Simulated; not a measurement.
# AuCl: the cost of one run

Program: an electronic-structure code. Level of theory: DFT PBEsol, scalar-relativistic, plane waves, PAW. These are calculated values, not measurements.

### 1 The starting structure

The structure is cubic, space group Pm-3m (No. 221). The conventional cell has a = 3.649 Å, b = 3.649 Å, c = 3.649 Å, α = 90.00°, β = 90.00°, γ = 90.00°. Au (site symmetry m-3m) has 8 Cl at 3.16 Å in its first shell of neighbours. Around Cl (site symmetry m-3m) lie 8 Au at 3.16 Å.

Coordinates:

```
Au Cl
1.0
     3.64943    0.00000    0.00000
     0.00000    3.64943    0.00000
     0.00000    0.00000    3.64943
Au Cl
1 1
Direct
  0.00000 0.00000 0.00000
  0.50000 0.50000 0.50000
```

The cell was made up by rule, so the compound may not exist in this form.

This is a trial structure, the caesium chloride prototype, and another one may lie lower.

### 2 Coarse point 1 of the search for the rest volume

File input.yaml:

```yaml
crystal:
  lattice:
    - [3.6494310515, 0.0, 0.0]
    - [0.0, 3.6494310515, 0.0]
    - [0.0, 0.0, 3.6494310515]
  atoms:
    - { symbol: Au, position: [0.0, 0.0, 0.0] }
    - { symbol: Cl, position: [0.5, 0.5, 0.5] }
basis:
  ecutwfc: 420
kpoints:
  mp_grid: { grid: [6, 6, 6] }
hamiltonian:
  xc: pbesol
scf:
  occupations: { method: gaussian, width: 0.05 }
output:
  forces: true
  stress: true
  eigenvalues: true
```

Command:

```sh
$ dft run input.yaml --threads 1 --pin off --max-ram 1228MiB --backend cpu --events-out ev --progress --plain --runs-dir out
```

Q: Estimate wall time and peak memory on 1 thread of Intel Xeon Platinum 8375C at 2.90GHz (Ice Lake), shared host.

About 1.3 s, with a peak of 0.29 GiB.
